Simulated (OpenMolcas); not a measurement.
# A workflow on CH5AlO2 (SMILES C[Al](O)O)

Wanted: the energy (HF/ANO-R0), then a single-point energy (CASSCF(2,2)/ANO-R1), then an energy scan (CASPT2(2,2)/ANO-R1), then an energy scan (SC-NEVPT2(2,2)/ANO-R1), then an energy scan (MC-PDFT[tPBE](2,2)/ANO-R1) of CH5AlO2. 

The calculation is run with OpenMolcas 26.06.

## Step 1: The molecule

CH5AlO2 has 9 atoms, charge 0, and is taken as a singlet. SMILES: `C[Al](O)O`. The coordinates come from a PBE0-D4/def2-TZVP relaxation. This is one conformer, not always the lowest.

Bond lengths: C1–Al2 1.933 Å, Al2–O3 1.698 Å, Al2–O4 1.698 Å, C1–H5 1.093 Å, C1–H6 1.092 Å, C1–H7 1.094 Å, O3–H8 0.954 Å, O4–H9 0.955 Å. Some angles: C1–Al2–O3 118.6°, C1–Al2–O4 119.1°, O3–Al2–O4 122.3°, Al2–C1–H5 111.1°, Al2–C1–H6 111.7°, Al2–C1–H7 110.8°, Al2–O3–H8 125.6°, Al2–O4–H9 125.4°, H5–C1–H6 108.4°, H5–C1–H7 106.8°.

## Step 2: The energy at HF/ANO-R0 (sfX2C) (run 1)

File mol.xyz:

```xyz
9

C     -0.025110     1.109820    -1.034090
Al    -0.001290    -0.302910     0.285630
O      0.957740    -1.672870    -0.006720
O     -0.933740    -0.131550     1.694140
H     -0.226970     0.712350    -2.032300
H     -0.780650     1.863510    -0.803740
H      0.945840     1.611200    -1.084700
H      1.048330    -2.422320     0.577320
H     -0.984140    -0.767250     2.404460
```

File step1.input:

```
>>> EXPORT MOLCAS_PRINT=2

&gateway
  coord
  mol.xyz
  basis
  ANO-R0
  group
  NoSym

&seward

&scf
  prorbitals
  0

&localisation
  occupied
  freeze
  pipek-mezey

&localisation
  fileorb
  $Project.LocOrb
  virtual
  pipek-mezey
```

The run is started by

```bash
$ export MOLCAS_MEM=1860
$ pymolcas step1.input > step1.log
```

The log of the run, shortened:

```text
--- Start Module: gateway ---
[...]
--- Stop Module: gateway /rc=_RC_ALL_IS_WELL_ ---
[...]
      Basis functions           29
[...]
       Convergence after  12 Iterations
[...]
::    Total SCF energy                               -432.3727135056
[...]
      Total spin, S                                     0.0000000000
[...]
      Total electronic charge=   40.000000
      Total            charge=   -0.000000
[...]
      Dipole Moment (debye):
      Origin of the operator (angstrom)=    0.0007   -0.2988    0.2808
                   X=  5.0830E-02               Y= -2.0826E+00               Z=  1.9539E+00           Total=  2.8561E+00
      Quadrupole Moment (debye*angstrom):
[...]
--- Start Module: localisation ---
[...]
--- Stop Module: localisation /rc=_RC_ALL_IS_WELL_ ---
--- Start Module: localisation ---
[...]
--- Stop Module: localisation /rc=_RC_ALL_IS_WELL_ ---
[...]
```

Run time: 2.6 s. Hardware: 1 thread of Arm Neoverse V2, shared host; peak memory 0.38 GiB.

## Step 3: A single-point energy at CASSCF(2,2)/ANO-R1 (sfX2C, RICD fitting) (run 2)

mol.xyz is that of step 2.

File step2.inp:

```
* CH5AlO2 CASSCF
&GATEWAY
Coord=mol.xyz
Basis=ANO-R0
Group=NoSym
&SEWARD
&RASSCF
FileOrb=$CurrDir/step1.LocOrb
Alter=2
1 11 20
1 21 23
Spin=1
Nactel=2 0 0
Inactive=19
Ras2=2
OrbListing=Nothing
>>> COPY $Project.RunFile RUNFIL1
>>> COPY $Project.RasOrb INPORB
&GATEWAY
Coord=mol.xyz
Basis=ANO-R1
Group=NoSym
RICD
&SEWARD
>>> COPY $Project.RunFile RUNFIL2
&EXPBAS
&RASSCF
FileOrb=$Project.ExpOrb
Spin=1
Nactel=2 0 0
Inactive=19
Ras2=2
OrbListing=Nothing
OrbAppear=Compact
```

The run is started by

```bash
$ export MOLCAS_MEM=1860
$ pymolcas step2.inp > step2.log
```

The log of the run, shortened:

```text
--- Start Module: gateway ---
[...]
      Basis functions           29
[...]
      Number of active orbitals                  2
[...]
      Spin quantum number                      0.0
[...]
      Active orbitals                            2
[...]
      Number of CSFs                             3
[...]
      Number of root(s) required                 1
[...]
      Convergence after 14 iterations
[...]
      printout of CI-coefficients larger than  0.05 for root  1
      energy=    -432.383763
      conf/sym  11     Coeff  Weight
             1  20   0.99550 0.99102
             3  02  -0.09479 0.00898
      Natural orbitals and occupation numbers for root  1
      sym 1:   1.982031   0.017969
      ************************************************************************************************************************
      *                                                    Final results                                                     *
[...]
::    RASSCF root number  1 Total energy:   -432.38376265
[...]
      Basis functions           85
[...]
      Convergence after 14 iterations
[...]
::    RASSCF root number  1 Total energy:   -433.15475870
[...]
      Total electronic charge=   40.000000
      Total            charge=   -0.000000
[...]
```

It took 8.1 s on 1 thread of Arm Neoverse V2, shared host; peak memory 0.38 GiB.

## Step 4: The energy along one coordinate at CASPT2(2,2)/ANO-R1 (sfX2C, RICD fitting, ipea shift 0.25 Eh, pt2 variant SS) (run 3)

File step3.inp:

```
* CH5AlO2 CASPT2
>>> COPY $CurrDir/step2.RasOrb $Project.RasOrb
>>> ForEach K in (1, 2, 3, 4, 5, 6, 7, 8, 9)

&GATEWAY
  Coord = $CurrDir/point$K.xyz
  Basis = ANO-R1
  Group = NoSym
  RICD

&SEWARD

&RASSCF
  FileOrb = $Project.RasOrb
  Spin = 1
  Nactel = 2 0 0
  Inactive = 19
  Ras2 = 2
  OrbListing = Nothing
  OrbAppear = Compact

&CASPT2
  Imaginary = 0.2
  Frozen = 8
>>> EndDo
```

The run is started by

```bash
$ export MOLCAS_MEM=1860
$ pymolcas step3.inp > step3.log
```

The log of the run:

```text
--- Start Module: gateway ---

                                              &GATEWAY

                       available to each process: 1.9 GB of memory, 1 thread

++    Symmetry information:
      ---------------------

                    Character Table for C1

                             E
                    a        1  x, y, xy, Rz, z, xz, Ry, yz, Rx, I
--

++    Basis set information:
      ----------------------

      Basis set label: C.ANO-R...3S2P1D.

      Electronic valence basis set:
      ------------------
      Associated Effective Charge   6.000000 au
      Associated Actual Charge      6.000000 au
      Nuclear Model: Finite nucleus - Gaussian distribution
        Gaussian exponent, Xi/bohr**(-2):  6.80775E+08

      Shell  nPrim  nBasis  Cartesian Spherical Contaminant
         s      12       3        X
         p       7       2        X
         d       3       1                 X

      Basis set label: AL.ANO-R...4S3P1D.

      Electronic valence basis set:
      ------------------
      Associated Effective Charge  13.000000 au
      Associated Actual Charge     13.000000 au
      Nuclear Model: Finite nucleus - Gaussian distribution
        Gaussian exponent, Xi/bohr**(-2):  4.43360E+08

      Shell  nPrim  nBasis  Cartesian Spherical Contaminant
         s      16       4        X
         p      11       3        X
         d       7       1                 X

      Basis set label: O.ANO-R...3S2P1D.

      Electronic valence basis set:
      ------------------
      Associated Effective Charge   8.000000 au
      Associated Actual Charge      8.000000 au
      Nuclear Model: Finite nucleus - Gaussian distribution
        Gaussian exponent, Xi/bohr**(-2):  5.86314E+08

      Shell  nPrim  nBasis  Cartesian Spherical Contaminant
         s      13       3        X
         p       8       2        X
         d       4       1                 X

      Basis set label: H.ANO-R...2S1P.

      Electronic valence basis set:
      ------------------
      Associated Effective Charge   1.000000 au
      Associated Actual Charge      1.000000 au
      Nuclear Model: Finite nucleus - Gaussian distribution
        Gaussian exponent, Xi/bohr**(-2):  2.12482E+09

      Shell  nPrim  nBasis  Cartesian Spherical Contaminant
         s       7       2        X
         p       4       1        X
--

++    Molecular structure info:
      -------------------------

                    ************************************************
                    **** Cartesian Coordinates / bohr, angstrom ****
                    ************************************************

     Center  Label                x              y              z                     x              y              z
        1      C1              -0.085565       2.022209      -2.142623             -0.045279       1.070107      -1.133827
        2      AL2             -0.040552      -0.647464       0.351287             -0.021459      -0.342623       0.185893
        3      O3               1.771752      -3.236313      -0.201175              0.937571      -1.712583      -0.106457
[... 5 lines of this table left out ...]
        9      H9              -1.897869      -1.524939       4.355295             -1.004309      -0.806963       2.304723

                    ***************************************
                    *    InterNuclear Distances / bohr    *
                    ***************************************

               1 C1            2 AL2           3 O3            4 O4            5 H5            6 H6
    1 C1       0.000000
    2 AL2      3.653596        0.000000
    3 O3       5.905159        3.208084        0.000000
    4 O4       5.918750        3.208490        5.620558        0.000000
[... 4 lines of this table left out ...]
    9 H9       7.621656        4.500186        6.095600        1.803881        8.807490        7.849726

               7 H7            8 H8            9 H9
    7 H7       0.000000
    8 H8       8.246246        0.000000
    9 H9       8.773721        6.037854        0.000000

                    *******************************************
                    *    InterNuclear Distances / angstrom    *
                    *******************************************

               1 C1            2 AL2           3 O3            4 O4            5 H5            6 H6
    1 C1       0.000000
    2 AL2      1.933400        0.000000
    3 O3       3.124875        1.697645        0.000000
    4 O4       3.132068        1.697860        2.974271        0.000000
[... 4 lines of this table left out ...]
    9 H9       4.033207        2.381396        3.225653        0.954573        4.660723        4.153896

               7 H7            8 H8            9 H9
    7 H7       0.000000
    8 H8       4.363725        0.000000
    9 H9       4.642853        3.195095        0.000000

                    **************************************
                    *    Valence Bond Angles / degree    *
                    **************************************
                          Atom centers                 Phi
                      5 H5       1 C1       6 H6       108.41
                      5 H5       1 C1       7 H7       106.76
                      6 H6       1 C1       7 H7       107.91
--

            Nuclear Potential Energy            158.81058409 au

--- Stop Module: gateway /rc=_RC_ALL_IS_WELL_ ---

--- Start Module: seward ---

                                              &SEWARD

                       available to each process: 1.9 GB of memory, 1 thread

[... 126 lines left out ...]
      Convergence after 11 iterations
[... 12 lines left out ...]
      conf/sym  11     Coeff  Weight
[... 14 lines left out ...]
      RASSCF energy for state  1                   -433.14334323
[... 42 lines left out ...]
      Dipole Moment (debye):
[... 108 lines left out ...]
      Imaginary shift                            0.20
[... 51 lines left out ...]
      Total energy:            -433.7204290844
[... 289 lines left out ...]
                                         RASSCF iterations: Energy and convergence statistics
[... 21 lines left out ...]
      energy=    -433.154754
[... 11 lines left out ...]
++    Final optimization conditions:
[... 17 lines left out ...]
      Von Neumann Entropy (Root   1) =  0.06975
[... 95 lines left out ...]
 ###    WARNING: User changed nr of frozen orbitals.                         ###
[... 89 lines left out ...]
      Reference energy:        -433.1547542864
[... 223 lines left out ...]
      Nuclear repulsion energy =  157.91635308
[... 89 lines left out ...]
      printout of CI-coefficients larger than  0.05 for root  1
[... 9 lines left out ...]
      *                                                    Final results                                                     *
[... 19 lines left out ...]
::    RASSCF root number  1 Total energy:   -433.15066216
[... 84 lines left out ...]
      Spin density orbitals for root   1 are written to the SPDORB.1 file
[... 98 lines left out ...]
  FINAL CASPT2 RESULT:
[... 27 lines left out ...]
::    CASPT2 Root  1     Total energy:   -433.72603876
[... 284 lines left out ...]
      Note: transformation to natural orbitals
[... 8 lines left out ...]
      Natural orbitals and occupation numbers for root  1
[... 20 lines left out ...]
      Final state energy(ies):
[... 86 lines left out ...]
      Natural orbitals for root   1 are written to the RASORB.1 file
[... 72 lines left out ...]
 Compute H0 matrices for state    1
[... 34 lines left out ...]
      Reference weight:           0.85302
[... 296 lines left out ...]
      Convergence after 12 iterations
[... 12 lines left out ...]
      conf/sym  11     Coeff  Weight
[... 14 lines left out ...]
      RASSCF energy for state  1                   -433.09750767
[... 42 lines left out ...]
      Dipole Moment (debye):
[... 108 lines left out ...]
      Imaginary shift                            0.20
[... 49 lines left out ...]
      Total energy:            -433.6688836445
[... 287 lines left out ...]
                                         RASSCF iterations: Energy and convergence statistics
[... 21 lines left out ...]
      energy=    -433.059371
[... 11 lines left out ...]
++    Final optimization conditions:
[... 17 lines left out ...]
      Von Neumann Entropy (Root   1) =  0.37592
[... 95 lines left out ...]
 ###    WARNING: User changed nr of frozen orbitals.                         ###
[... 87 lines left out ...]
      Reference energy:        -433.0593705411
[... 222 lines left out ...]
      Nuclear repulsion energy =  155.58088029
[... 89 lines left out ...]
      printout of CI-coefficients larger than  0.05 for root  1
[... 9 lines left out ...]
      *                                                    Final results                                                     *
[... 19 lines left out ...]
::    RASSCF root number  1 Total energy:   -433.02674051
[... 84 lines left out ...]
      Spin density orbitals for root   1 are written to the SPDORB.1 file
[... 96 lines left out ...]
  FINAL CASPT2 RESULT:
[... 28 lines left out ...]
::    CASPT2 Root  1     Total energy:   -433.59208367
[... 282 lines left out ...]
      Note: transformation to natural orbitals
[... 8 lines left out ...]
      Natural orbitals and occupation numbers for root  1
[... 20 lines left out ...]
      Final state energy(ies):
[... 86 lines left out ...]
      Natural orbitals for root   1 are written to the RASORB.1 file
[... 72 lines left out ...]
 Compute H0 matrices for state    1
[... 32 lines left out ...]
      Reference weight:           0.85442
[... 297 lines left out ...]
      Convergence after 10 iterations
[... 12 lines left out ...]
      conf/sym  11     Coeff  Weight
[... 14 lines left out ...]
      RASSCF energy for state  1                   -432.99369527
[... 42 lines left out ...]
      Dipole Moment (debye):
[... 26 lines left out ...]
      Total       -0.7601   1.0887  -0.8281  -0.8308  -0.0146   0.2521   0.2490   0.4208   0.4229
--

      Natural Bond Order analysis for root number:  1

++    Natural Bond Order analysis
      ---------------------------
      Based on LoProp computed density
      -------------------------------------------------------------------------------------
      Atom A       Atom B       Bond Order
      -------------------------------------------------------------------------------------
      NBO located      0.997 non-bonded electrons on atom C1
      NBO located      0.992 non-bonded electrons on atom AL2
      NBO located      1.000 non-bonded electrons on atom AL2
      NBO located      0.997 non-bonded electrons on atom AL2
      NBO located      0.998 non-bonded electrons on atom AL2
      NBO located      0.997 non-bonded electrons on atom AL2
      NBO located      0.999 non-bonded electrons on atom O3
      NBO located      0.999 non-bonded electrons on atom O4
      The remaining   14.262 electrons are to be considered as diffuse
--

--

      Average orbitals are written to the RASORB file
      Natural orbitals for root   1 are written to the RASORB.1 file
      Spin density orbitals for root   1 are written to the SPDORB.1 file

--- Stop Module: rasscf /rc=_RC_ALL_IS_WELL_ ---
--- Module rasscf spent 2 seconds ---

--- Start Module: caspt2 ---

                                              &CASPT2

                       available to each process: 1.9 GB of memory, 1 thread

 ###############################################################################
 ###    WARNING: User changed nr of frozen orbitals.                         ###
 ###############################################################################

++    Wave function specifications:
      -----------------------------

      Number of closed shell electrons          22
      Number of electrons in active shells       2
      Max number of holes in RAS1 space          0
      Max number of electrons in RAS3 space      0
      Number of inactive orbitals               11
      Number of active orbitals                  2
      Number of secondary orbitals              64
      Spin quantum number                      0.0
      State symmetry                             1
      Number of CSFs                             3
      Number of CASSCF root(s) available         1
      CASPT2 state passed to geometry opt.       1
      A file JOBMIX will be created
      This is a CASSCF or RASSCF reference function
--

++    Orbital specifications:
      -----------------------

      Symmetry species                           1
                                                 a
      Frozen orbitals                            8
      Inactive orbitals                         11
      Active orbitals                            2
      Secondary orbitals                        64
      Deleted orbitals                           0
      Number of basis functions                 85
--

++    CASPT2 specifications:
      ----------------------

      Type of calculation                        SS-CASPT2
      Fock operator                              state-specific
      IPEA shift                                 0.25
      Real shift                                 0.00
      Imaginary shift                            0.20
      The input orbitals will be transformed to quasi-canonical
--

--------------------------------------------------------------------------------
 Estimated memory requirements:
  POLY3 :                   250070
  RHS:                      548276
  SIGMA :                   524560
  PRPCTL:                        0
 Available workspace:    232485612

++ CASPT2 computation for group   1

********************************************************************************
 Multi-State initialization phase begins for group   1
--------------------------------------------------------------------------------
********************************************************************************
 Compute H0 matrices for state    1
--------------------------------------------------------------------------------
--------------------------------------------------------------------------------
 H0 matrices have been computed.

********************************************************************************
  CASPT2 EQUATION SOLUTION
--------------------------------------------------------------------------------

  Total nr of CASPT2 parameters:
   Before reduction:      368501
   After  reduction:      358872

 Variance of |WF0>:       2.2056903556

 The contributions to the second order correlation energy in atomic units.
-----------------------------------------------------------------------------------------------------------------------------
  IT.      VJTU        VJTI        ATVX        AIVX        VJAI        BVAT        BJAT        BJAI        TOTAL       RNORM
-----------------------------------------------------------------------------------------------------------------------------
   1    -0.000000   -0.000067   -0.000000   -0.006389   -0.006896   -0.000214   -0.032070   -0.512336   -0.557973    0.001198
   2    -0.000000   -0.000069   -0.000000   -0.006431   -0.006900   -0.000214   -0.032104   -0.512344   -0.558062    0.000118
   3    -0.000000   -0.000069   -0.000000   -0.006432   -0.006899   -0.000214   -0.032104   -0.512343   -0.558061    0.000016
   4    -0.000000   -0.000069   -0.000000   -0.006431   -0.006899   -0.000214   -0.032103   -0.512343   -0.558060    0.000002
-----------------------------------------------------------------------------------------------------------------------------

  FINAL CASPT2 RESULT:

      Reference energy:        -432.9936952743
      E2 (Non-variational):      -0.5580598796
      Shift correction:          -0.0024724902
      E2 (Variational):          -0.5605323698
      Total energy:            -433.5542276441
      Residual norm:              0.0000002391
      Reference weight:           0.85536

      Contributions to the CASPT2 correlation energy
      Active & Virtual Only:         -0.0002144550
      One Inactive Excited:          -0.0385345868
      Two Inactive Excited:          -0.5193108378

++ Denominators, etc.
--------------------------------------------------------------------------------------------------------------
 Report on small energy denominators, large coefficients, and large energy contributions.
CASE  SYMM ACTIVE-MIX  NON-ACTIVE INDICES          DENOMINATOR     RHS VALUE       COEFFICIENT     CONTRIBUTION
ATVX     1  Mu1.0001  Se1.022                       0.27002074      0.00000111      0.00010480      0.00000000
BJAIP    1  Se1.038 In1.014 Se1.038 In1.014         2.78223486      0.07051158     -0.02521387     -0.00177787
BJAIP    1  Se1.023 In1.016 Se1.045 In1.018         2.17688156      0.05873160     -0.02677989     -0.00157283
BJAIP    1  Se1.030 In1.019 Se1.030 In1.019         1.67869204      0.04376433     -0.02575372     -0.00112709
BJAIM    1  Se1.023 In1.017 Se1.030 In1.018         1.55578666     -0.04399379      0.02785786     -0.00122557
--

   (Skipping property calculation,
    use PROP keyword to activate)
--

  Total CASPT2 energies:
::    CASPT2 Root  1     Total energy:   -433.55422764

  A NEW JOBIPH FILE NAMED 'JOBMIX' IS PREPARED.
********************************************************************************
--- Stop Module: caspt2 /rc=_RC_ALL_IS_WELL_ ---

>>> END FOREACH

.##################.
.# Happy landing! #.
.##################.

    Timing: Wall=52.44 User=48.14 System=4.21
```

It took 53 s on 1 thread of Arm Neoverse V2, shared host; peak memory 0.087 GiB.

The scan, from its lowest point:

```csv
H5–C1 (Å),energy (kJ/mol)
0.984,27.9
1.093,0.0
1.203,13.2
1.367,69.1
1.585,163.2
1.858,271.3
2.186,364.9
2.624,432.0
3.280,464.3
```

[end of part 1 of 3]
